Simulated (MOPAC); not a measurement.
**CH3FOSi (SMILES O=C[SiH2]F), step by step**

Wanted: a structure relaxation (singlet CH3FOSi, PM6-DH+), then the harmonic vibrations (singlet CH3FOSi, PM6-DH+), then energy and one-electron properties (singlet CH3FOSi, PM6-DH+), then the excited states (singlet CH3FOSi, INDO/S(14 orbitals)), then the energy (doublet CH3FOSi−, PM6-DH+), then a structure relaxation (doublet CH3FOSi−, PM6-DH+) of CH3FOSi. 

Program for the calculation: MOPAC 23.2.5.

7 further runs of the same task are left out: 1 that didn't finish, 6 set aside as unsound or not needed.

## Step 1: Starting point

CH3FOSi: 7 atoms, total charge 0, spin state singlet. As SMILES, `O=C[SiH2]F`. All atoms were displaced at random from a relaxed shape. The run starts from this shape.

Bond lengths: O1–C2 1.206 Å, C2–Si3 1.968 Å, Si3–F4 1.655 Å, C2–H5 1.070 Å, Si3–H6 1.412 Å, Si3–H7 1.399 Å. Angles: O1–C2–Si3 119.0°, C2–Si3–F4 95.8°, O1–C2–H5 111.2°, Si3–C2–H5 129.4°, C2–Si3–H6 115.7°, C2–Si3–H7 107.4°, F4–Si3–H6 104.9°, F4–Si3–H7 106.8°, H6–Si3–H7 122.4°.

## Step 2: A structure relaxation at PM6-DH+ (run 1)

The input, ch3fosi.mop:

```
GNORM=0.05 CYCLES=300 PM6-DH+ THREADS=1 AUX(PRECISION=6)
PM6-DH+ optimise

O      0.496688 1    -1.852456 1     0.735848 1
C      0.174714 1    -1.105805 1    -0.154945 1
Si    -0.091647 1     0.801377 1     0.249879 1
F     -0.535395 1     1.236912 1    -1.284329 1
H     -0.030292 1    -1.643789 1    -1.056750 1
H     -1.212531 1     1.105083 1     1.052240 1
H      1.169738 1     1.361160 1     0.481138 1
```

On the command line:

```sh
$ mopac ch3fosi.mop
```

ch3fosi.out:

```text
MOPAC v23.2.5
PM6-DH+ CALCULATION RESULTS
[...]
 *  GNORM      - EXIT WHEN GRADIENT NORM DROPS BELOW 0.050
[...]
           Empirical Formula: C H3 O Si F  =     7 atoms
      MOLECULAR POINT GROUP   :   Cs
[...]
          *                 WARNING                   *
          *                                           *
[...]
          *              END OF WARNING               *
          *                                           *
[...]
 CYCLE:     1 TIME:   0.008 TIME LEFT:  2.00D  GRAD.:   112.359 HEAT: -102.0093
[...]
 CYCLE:    24 TIME:   0.004 TIME LEFT:  2.00D  GRAD.:     0.047 HEAT: -109.4442
[...]
     SCF FIELD WAS ACHIEVED
[...]
          FINAL HEAT OF FORMATION =       -109.44418 KCAL/MOL =    -457.91447 KJ/MOL
          COSMO AREA              =        107.03 SQUARE ANGSTROMS
          COSMO VOLUME            =         94.07 CUBIC ANGSTROMS
          GRADIENT NORM           =          0.04703          =       0.01778 PER ATOM
          IONIZATION POTENTIAL    =          9.160772 EV
          HOMO LUMO ENERGIES (EV) =         -9.161 -0.647
          NO. OF FILLED LEVELS    =         12
          MOLECULAR WEIGHT        =         78.1180         POINT GROUP:  Cs
[...]
                             CARTESIAN COORDINATES
   1    O        0.520708713    -1.889153621     0.791119691
   2    C        0.157528827    -1.127501575    -0.090241398
   3   Si       -0.095637408     0.764345064     0.151718537
   4    F       -0.542573910     1.334955011    -1.269279511
   5    H       -0.038727428    -1.572688088    -1.096825066
   6    H       -1.191602603     0.994838932     1.083953977
   7    H        1.173098245     1.391232187     0.498749784
           Empirical Formula: C H3 O Si F  =     7 atoms
      MOLECULAR POINT GROUP   :   Cs
[...]
              NET ATOMIC CHARGES AND DIPOLE CONTRIBUTIONS
  ATOM NO.   TYPE          CHARGE      No. of ELECS.   s-Pop       p-Pop       d-Pop
    1          O          -0.413819        6.4138     1.85347     4.56035
    2          C           0.107180        3.8928     1.19451     2.69831
    3         Si           0.576630        3.4234     1.15355     1.40921     0.86062
    4          F          -0.345990        7.3460     1.93017     5.41582
    5          H           0.087648        0.9124     0.91235
    6          H          -0.005937        1.0059     1.00594
    7          H          -0.005712        1.0057     1.00571
 DIPOLE           X         Y         Z       TOTAL
 POINT-CHG.    -0.332     2.344     0.404     2.402
 HYBRID        -0.105    -0.596    -0.841     1.036
 SUM           -0.437     1.748    -0.437     1.854
[...]
 * JOB ENDED NORMALLY *
[...]
```

Run time: 0.18 s. Hardware: 1 thread of Intel Xeon Platinum 8259CL at 2.50GHz (Skylake/Cascade Lake), shared host.

Step by step:

| step | energy from the first frame kept (eV) | largest force (eV/Å) |
| --- | --- | --- |
| 0 | 0.0000 | 3.3694 |
| 1 | -0.1948 | 2.6241 |
| 2 | -0.2246 | 2.3920 |
| 3 | -0.2858 | 0.4995 |
| 4 | -0.3044 | 0.4895 |
| 5 | -0.3150 | 0.1896 |
| 6 | -0.3151 | 0.4236 |
| 7 | -0.3196 | 0.1018 |
| 8 | -0.3203 | 0.0592 |
| 9 | -0.3209 | 0.0504 |
| 10 | -0.3213 | 0.0467 |
| 11 | -0.3216 | 0.0517 |
| 12 | -0.3220 | 0.0592 |
| 13 | -0.3223 | 0.0323 |
| 14 | -0.3223 | 0.0137 |
| 15 | -0.3224 | 0.0111 |
| 16 | -0.3224 | 0.0138 |
| 17 | -0.3224 | 0.0079 |
| 18 | -0.3224 | 0.0044 |
| 19 | -0.3224 | 0.0022 |
| 20 | -0.3224 | 0.0020 |
| 21 | -0.3224 | 0.0015 |
| 22 | -0.3224 | 0.0013 |
| 23 | -0.3224 | 0.0013 |

After the run. Bond lengths: O1–C2 1.220 Å, C2–Si3 1.924 Å, Si3–F4 1.595 Å, C2–H5 1.118 Å, Si3–H6 1.457 Å, Si3–H7 1.457 Å. Angles: O1–C2–Si3 124.2°, C2–Si3–F4 106.1°, O1–C2–H5 117.0°, Si3–C2–H5 118.8°, C2–Si3–H6 109.6°, C2–Si3–H7 109.8°, F4–Si3–H6 107.6°, F4–Si3–H7 107.6°, H6–Si3–H7 115.8°.

## Step 3: The harmonic vibrations at PM6-DH+ (run 2)

The input, ch3fosi.mop:

```
PM6-DH+ THERMO FORCE PRECISE AUX(PRECISION=6) THREADS=1
PM6-DH+ frequencies

O      0.520709 1    -1.889154 1     0.791120 1
C      0.157529 1    -1.127502 1    -0.090241 1
Si    -0.095637 1     0.764345 1     0.151719 1
F     -0.542574 1     1.334955 1    -1.269280 1
H     -0.038727 1    -1.572688 1    -1.096825 1
H     -1.191603 1     0.994839 1     1.083954 1
H      1.173098 1     1.391232 1     0.498750 1
```

On the command line:

```sh
$ mopac ch3fosi.mop
```

ch3fosi.out:

```text
MOPAC v23.2.5
PM6-DH+ CALCULATION RESULTS
[...]
           Empirical Formula: C H3 O Si F  =     7 atoms
      MOLECULAR POINT GROUP   :   Cs
[...]
          *                 WARNING                   *
          *                                           *
[...]
          *              END OF WARNING               *
          *                                           *
[...]
 DIPOLE           X         Y         Z       TOTAL
 POINT-CHG.     1.270     2.038    -0.044     2.402
 HYBRID         0.267    -1.001     0.018     1.036
 SUM            1.537     1.037    -0.025     1.854
          GRADIENT NORM =   0.10936
[...]
          ZERO POINT ENERGY      21.894 KCAL/MOL
[...]
 FREQUENCY            24.49         O 1 -- C 2         +50.1% (999.0%)      0.0%
[...]
 FREQUENCY           168.65         O 1 -- C 2         +21.2% (186.3%)      0.1%
[...]
 FREQUENCY          1741.92         O 1 -- C 2         +59.6% ( 99.9%)     99.9%
[...]
 FREQUENCY          2137.46         Si3 -- H 7         +49.8% ( 70.5%)     97.1%
[...]
 FREQUENCY          2146.76         Si3 -- H 6         +49.7% ( 71.1%)     98.5%
[...]
 FREQUENCY          2593.43         C 2 -- H 5         +98.5% ( 99.9%)     99.8%
[...]
   TEMP. (K)   PARTITION FUNCTION   H.O.F.    ENTHALPY  HEAT CAPACITY ENTROPY
                                   KCAL/MOL   CAL/MOLE    CAL/K/MOL  CAL/K/MOL
 298.00  VIB.     0.2982D+02                  1774.5819    11.6254    12.7019
         ROT.     0.6581D+05                   888.2803     2.9808    25.0279
         INT.     0.1963D+07                  2662.8622    14.6062    37.7299
         TRA.     0.6675D+27                  1480.4672     4.9680    38.9797
         TOT.                     -109.444    4143.3294    19.5742    76.7095
 200.00  VIB.     0.1103D+02                   816.5641     7.8272     8.8541
         ROT.     0.3618D+05                   596.1613     2.9808    23.8393
[...]
           FORCE CONSTANT IN CARTESIAN COORDINATES (Millidynes/A)
    ATOM   CHEMICAL       X               Y               Z
   NUMBER   SYMBOL  FORCE CONSTANT  FORCE CONSTANT  FORCE CONSTANT
      1       O       12.967070        0.695442        0.215787
      2       C       13.071126        5.027193        1.768985
      3      Si        5.484420        4.728026        4.624679
      4       F        3.153413        0.540531        0.271774
      5       H        1.547080        3.031218        0.195495
      6       H        0.342215        0.875440        1.966886
      7       H        0.354368        0.913356        1.916818
[...]
 * JOB ENDED NORMALLY *
[...]
```

Run time: 0.38 s. Hardware: 1 thread of Intel Xeon Platinum 8259CL at 2.50GHz (Skylake/Cascade Lake), shared host.

## Step 4: Energy and one-electron properties at PM6-DH+ (run 3)

The input, input.mop:

```
PM6-DH+ PRTINT 1SCF BONDS THREADS=1 AUX(PRECISION=6)
CH3FOSi properties

O      0.520709 +1    -1.889154 +1     0.791120 +1
C      0.157529 +1    -1.127502 +1    -0.090241 +1
Si    -0.095637 +1     0.764345 +1     0.151719 +1
F     -0.542574 +1     1.334955 +1    -1.269280 +1
H     -0.038727 +1    -1.572688 +1    -1.096825 +1
H     -1.191603 +1     0.994839 +1     1.083954 +1
H      1.173098 +1     1.391232 +1     0.498750 +1
```

On the command line:

```sh
$ mopac input.mop
```

input.out:

```text
MOPAC v23.2.5
PM6-DH+ CALCULATION RESULTS
[...]
           Empirical Formula: C H3 O Si F  =     7 atoms
      MOLECULAR POINT GROUP   :   Cs
[...]
          *                 WARNING                   *
          *                                           *
[...]
          *              END OF WARNING               *
          *                                           *
[...]
     SCF FIELD WAS ACHIEVED
[...]
          FINAL HEAT OF FORMATION =       -109.44418 KCAL/MOL =    -457.91447 KJ/MOL
          COSMO AREA              =        107.03 SQUARE ANGSTROMS
          COSMO VOLUME            =         94.07 CUBIC ANGSTROMS
          IONIZATION POTENTIAL    =          9.160751 EV
          HOMO LUMO ENERGIES (EV) =         -9.161 -0.647
          NO. OF FILLED LEVELS    =         12
          MOLECULAR WEIGHT        =         78.1180         POINT GROUP:  Cs
[...]
                             CARTESIAN COORDINATES
   1    O        0.520709000    -1.889154000     0.791120000
   2    C        0.157529000    -1.127502000    -0.090241000
   3   Si       -0.095637000     0.764345000     0.151719000
   4    F       -0.542574000     1.334955000    -1.269280000
   5    H       -0.038727000    -1.572688000    -1.096825000
   6    H       -1.191603000     0.994839000     1.083954000
   7    H        1.173098000     1.391232000     0.498750000
[...]
              NET ATOMIC CHARGES AND DIPOLE CONTRIBUTIONS
  ATOM NO.   TYPE          CHARGE      No. of ELECS.   s-Pop       p-Pop       d-Pop
    1          O          -0.413821        6.4138     1.85347     4.56035
    2          C           0.107172        3.8928     1.19451     2.69832
    3         Si           0.576651        3.4233     1.15354     1.40917     0.86064
    4          F          -0.345989        7.3460     1.93017     5.41581
    5          H           0.087634        0.9124     0.91237
    6          H          -0.005937        1.0059     1.00594
    7          H          -0.005711        1.0057     1.00571
 DIPOLE           X         Y         Z       TOTAL
 POINT-CHG.    -0.332     2.345     0.404     2.402
 HYBRID        -0.105    -0.596    -0.841     1.036
 SUM           -0.437     1.748    -0.437     1.854
[...]
 * JOB ENDED NORMALLY *
[...]
```

Wall time 0.04 s (1 thread of Intel Xeon Platinum 8259CL at 2.50GHz (Skylake/Cascade Lake), shared host).

Atomic charges (e):

| atom | program's own |
| --- | --- |
| O1 | -0.414 |
| C2 | +0.107 |
| Si3 | +0.577 |
| F4 | -0.346 |
| H5 | +0.088 |
| H6 | -0.006 |
| H7 | -0.006 |

[end of part 1 of 2]
